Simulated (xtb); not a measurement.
**C2H8AlO− (SMILES CO[CH2][AlH3-]): GFN0-xTB**

What is the vertical singlet–triplet gap of C2H8AlO− at GFN0-xTB? 

The results are computed with xtb 6.7.1.

2 further runs of the same task are left out: 2 set aside as unsound or not needed.

## 1. Starting point

C2H8AlO− has 12 atoms, charge -1, and is taken as a singlet. As SMILES, `CO[CH2][AlH3-]`. The shape comes from GFN2-xTB, which is rough for such elements, and wasn't checked as a minimum. This is one conformer, not always the lowest.

Bond lengths: C1–O2 1.389 Å, O2–C3 1.438 Å, C3–Al4 2.074 Å, C1–H5 1.094 Å, C1–H6 1.105 Å, C1–H7 1.104 Å, C3–H8 1.117 Å, C3–H9 1.117 Å, Al4–H10 1.607 Å, Al4–H11 1.607 Å, Al4–H12 1.624 Å. Some angles: C1–O2–C3 112.8°, O2–C3–Al4 124.8°, O2–C1–H5 108.1°, O2–C1–H6 111.8°, O2–C1–H7 111.8°, O2–C3–H8 107.4°, O2–C3–H9 107.3°, Al4–C3–H8 106.3°, Al4–C3–H9 106.3°, C3–Al4–H10 111.6°.

## 2. Energy and gradient at GFN0-xTB

Input file coord:

```
$coord
     -1.198256438364      3.871103966296      0.203504606361  c
     -1.499762241548      1.425250340454     -0.701900974470  o
      0.402908507031     -0.281021171993      0.221853847031  c
      0.626141854134     -4.085436703351     -0.689485473831  al
     -2.717841906959      5.037253957802     -0.575742858390  h
      0.636799909476      4.686653069901     -0.365850977728  h
     -1.294027758360      3.942516716545      2.287116631373  h
      2.281636425612      0.552461432534     -0.256341348805  h
      0.369025717617     -0.179335009227      2.329805544529  h
      1.087424001155     -4.495620655962     -3.662270332263  h
     -1.812115072687     -5.609198466682      0.286520275016  h
      3.118067002894     -4.864627476318      0.922791061177  h
$end
```

Launch:

```console
$ xtb coord --gfn 0 --grad --chrg -1 -P 1 > run.log 2> xtb.err
```

Output:

```text
* xtb version 6.7.1
[...]
          :  # basis functions                  38          :
[...]
          :  # electrons                        26          :
[...]
 Zeroth order Hamiltonian       ...        0 min,  0.000 sec ( 10.470%)
[...]
         ::                     SUMMARY                     ::
         :::::::::::::::::::::::::::::::::::::::::::::::::::::
         :: total energy             -14.845744779448 Eh    ::
         :: gradient norm              0.036612357881 Eh/a0 ::
         :: HOMO-LUMO gap              6.015338175083 eV    ::
         ::.................................................::
         :: H0 energy                -13.767704172537 Eh    ::
         :: repulsion energy           0.110687681040 Eh    ::
         :: electrostat energy        -1.160576164447 Eh    ::
         :: -> Gsolv                   0.000000000000 Eh    ::
         ::    -> Gsasa                0.000000000000 Eh    ::
         ::    -> Gshift               0.000000000000 Eh    ::
         :: dispersion energy         -0.003075240292 Eh    ::
         :: short-range corr.         -0.025076883211 Eh    ::
         :: add. restraining           0.000000000000 Eh    ::
         :: total charge              -1.000000000000 e     ::
         :::::::::::::::::::::::::::::::::::::::::::::::::::::
[...]
        13        2.0000           -0.4062027             -11.0533 (HOMO)
        14                         -0.1851431              -5.0380 (LUMO)
[...]
     #   Z          covCN         q      C6AA      α(0)
     1   6 c        3.650     0.002    23.280     7.006
     2   8 o        1.699    -0.450    21.661     6.297
     3   6 c        3.537    -0.098    26.120     7.557
     4  13 al       3.405     0.244   141.474    23.162
     5   1 h        0.924    -0.052     4.131     3.178
     6   1 h        0.923    -0.044     3.954     3.110
     7   1 h        0.923    -0.044     3.951     3.109
     8   1 h        0.920    -0.006     3.173     2.786
     9   1 h        0.920    -0.007     3.174     2.786
    10   1 h        0.864    -0.179     9.397     4.801
    11   1 h        0.864    -0.179     9.398     4.802
    12   1 h        0.856    -0.187     9.958     4.944
[...]
          | TOTAL ENERGY              -14.845744779448 Eh   |
          | GRADIENT NORM               0.036612357881 Eh/α |
          | HOMO-LUMO GAP               6.015338175083 eV   |
           -------------------------------------------------
[...]
```

Standard error:

```text
normal termination of xtb
```

It took 0.042 s on 1 thread of Intel Xeon Platinum 8375C at 2.90GHz (Ice Lake), shared host.

## 3. The triplet

Input file input.xyz:

```xyz
12
C2H8AlO
C     -0.63409000     2.04850000     0.10769000
O     -0.79364000     0.75421000    -0.37143000
C      0.21321000    -0.14871000     0.11740000
Al     0.33134000    -2.16192000    -0.36486000
H     -1.43822000     2.66560000    -0.30467000
H      0.33698000     2.48007000    -0.19360000
H     -0.68477000     2.08629000     1.21029000
H      1.20739000     0.29235000    -0.13565000
H      0.19528000    -0.09490000     1.23288000
H      0.57544000    -2.37898000    -1.93799000
H     -0.95893000    -2.96826000     0.15162000
H      1.65001000    -2.57425000     0.48832000
```

Launch:

```console
$ xtb --gfn0 --chrg -1 --uhf 2 --grad --json -- input.xyz > xtb.out
```

Output:

```text
* xtb version 6.7.1
[...]
[WARNING] Please study the warnings concerning your input carefully
-1- prog_main_parseArguments: The use of '--gfn0' is discouraged, please use '--gfn 0' next time
########################################################################
[...]
          :  # basis functions                  38          :
[...]
          :  # electrons                        26          :
[...]
 Zeroth order Hamiltonian       ...        0 min,  0.000 sec ( 10.002%)
[...]
         ::                     SUMMARY                     ::
         :::::::::::::::::::::::::::::::::::::::::::::::::::::
         :: total energy             -14.624685490063 Eh    ::
         :: gradient norm              0.050634769249 Eh/a0 ::
         :: HOMO-LUMO gap              0.727314911993 eV    ::
         ::.................................................::
         :: H0 energy                -13.546644883155 Eh    ::
         :: repulsion energy           0.110687681042 Eh    ::
         :: electrostat energy        -1.160576164446 Eh    ::
         :: -> Gsolv                   0.000000000000 Eh    ::
         ::    -> Gsasa                0.000000000000 Eh    ::
         ::    -> Gshift               0.000000000000 Eh    ::
         :: dispersion energy         -0.003075240292 Eh    ::
         :: short-range corr.         -0.025076883211 Eh    ::
         :: add. restraining           0.000000000000 Eh    ::
         :: total charge              -1.000000000000 e     ::
         :::::::::::::::::::::::::::::::::::::::::::::::::::::
[...]
        14        1.0000           -0.1851431              -5.0380 (HOMO)
        15        0.0000           -0.1584148              -4.3107 (LUMO)
[...]
     #   Z          covCN         q      C6AA      α(0)
     1   6 C        3.650     0.002    23.280     7.006
     2   8 O        1.699    -0.450    21.661     6.297
     3   6 C        3.537    -0.098    26.120     7.557
     4  13 Al       3.405     0.244   141.474    23.162
     5   1 H        0.924    -0.052     4.131     3.178
     6   1 H        0.923    -0.044     3.954     3.110
     7   1 H        0.923    -0.044     3.951     3.109
     8   1 H        0.920    -0.006     3.173     2.786
     9   1 H        0.920    -0.007     3.174     2.786
    10   1 H        0.864    -0.179     9.397     4.801
    11   1 H        0.864    -0.179     9.398     4.802
    12   1 H        0.856    -0.187     9.958     4.944
[...]
          | TOTAL ENERGY              -14.624685490063 Eh   |
          | GRADIENT NORM               0.050634769249 Eh/α |
          | HOMO-LUMO GAP               0.727314911993 eV   |
           -------------------------------------------------
[...]
```

Standard error:

```text
normal termination of xtb
```

It took 0.034 s on 1 thread of Intel Xeon Platinum 8375C at 2.90GHz (Ice Lake), shared host.

## 4. Outcome

Level: GFN0-xTB.

```
                                        quantity         value
                           singlet: total energy  -14.84574 Eh
                            singlet: HOMO energy     -11.05 eV
                            singlet: LUMO energy      -5.04 eV
                          singlet: HOMO–LUMO gap       6.02 eV
                      singlet: dispersion energy  -8.07 kJ/mol
               singlet: largest force on an atom    1.092 eV/Å
         singlet: mean polarisability (D4 model)    73.5 bohr³
                           triplet: total energy  -14.62469 Eh
            triplet: HOMO energy (partly filled)      -5.04 eV
                            triplet: LUMO energy      -4.31 eV
                      triplet: dispersion energy  -8.07 kJ/mol
               triplet: largest force on an atom    1.595 eV/Å
         triplet: mean polarisability (D4 model)    73.5 bohr³
vertical energy of the triplet above the singlet      6.015 eV
```

What this shows: The method runs without spin polarisation, so open shells lack the exchange term that lowers high spin: such gaps come out too high and can have the wrong sign. The largest force (singlet) is 1.09 eV/Å: the shape isn't a stationary point for this species at this level. At this shape the triplet lies 6.02 eV (139 kcal/mol) above the singlet. For an anion a state so high probably lies above electron detachment.
